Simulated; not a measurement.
# LuHf2O2: from a guess to a relaxed structure, part 2 of 4

Aim: relax a trial structure of LuHf2O2 and see where it ends.

DFT PBE, scalar-relativistic, plane waves, PAW. Earlier steps stand in the parts before.

**4. Another rough relaxation**

The end of the coarse run is made exact in the group found at a tolerance of 0.06 Å and reduced to its primitive cell.

Contents of input.yaml:

```yaml
crystal:
  lattice:
    - [2.7333228934, -5.1903123696, 0.0]
    - [2.7333228934, 5.1903123696, 0.0]
    - [0.0, 0.0, 3.2770665868]
  atoms:
    - { symbol: Lu, position: [0.5, 0.5, 0.0] }
    - { symbol: Hf, position: [0.839090764, 0.160909236, 0.5] }
    - { symbol: Hf, position: [0.160909236, 0.839090764, 0.5] }
    - { symbol: O, position: [0.7723044848, 0.7723044848, 0.5] }
    - { symbol: O, position: [0.2276955152, 0.2276955152, 0.5] }
basis:
  ecutwfc: 420
kpoints:
  mp_grid: { grid: [4, 4, 6] }
hamiltonian:
  xc: pbe
scf:
  occupations: { method: gaussian, width: 0.1 }
  lower_state_search: "off"
output:
  forces: true
  stress: true
  eigenvalues: true
relax:
  adjacent_minimum: "off"
  f_tol: 0.04
  max_steps: 70
  cell: { stress_tol: 0.4 }
```

The run is started by

```
$ dft run input.yaml --threads 1 --pin off --max-ram 2560MiB --backend cpu --events-out ev --progress --plain --runs-dir out
```

The log of the run (excerpt; [...] marks lines left out):

```text
[...]
relax step   6: F+E_penalty+E_count = -47314.20398741 eV  Δ(F+E_penalty+E_count) = +1.272e-3 eV  max|allowed force component| = 8.124e-3 eV/Å  Δτ_max = 0.0000 Å  P = -0.010 GPa  Ω = 91.968 Å³  stress off target by 1.10e-1 GPa  SCF on the basis re-selected at this cell (its energy is not [...]
SCF converged after 5 iterations
Free energy (F): -47314.203987 eV
[...]
E sigma→0 (E₀):  -47314.197189 eV
[...]
  cell:  # Å, volume = 91.9683 Å³
    - [2.7681631187140785, -5.168652283629363, 0.0]
    - [2.7681631187140785, 5.168652283629363, 0.0]
    - [0.0, 0.0, 3.2139493883317014]
  atoms:
    - { symbol: Lu, position: [0.5, 0.5, 0.0] }
    - { symbol: Hf, position: [0.8389533403840504, 0.16104665961594955, 0.5] }
    - { symbol: Hf, position: [0.16104665961594955, 0.8389533403840504, 0.5] }
    - { symbol: O, position: [0.7745159999739588, 0.7745159999739588, 0.5] }
    - { symbol: O, position: [0.22548400002604144, 0.22548400002604144, 0.5] }
```

Run time: 76 s. Hardware: 1 thread of Intel Xeon Platinum 8259CL at 2.50GHz (Skylake/Cascade Lake), shared host; peak memory 0.52 GiB.

(Part 2 of 4 ends here.)
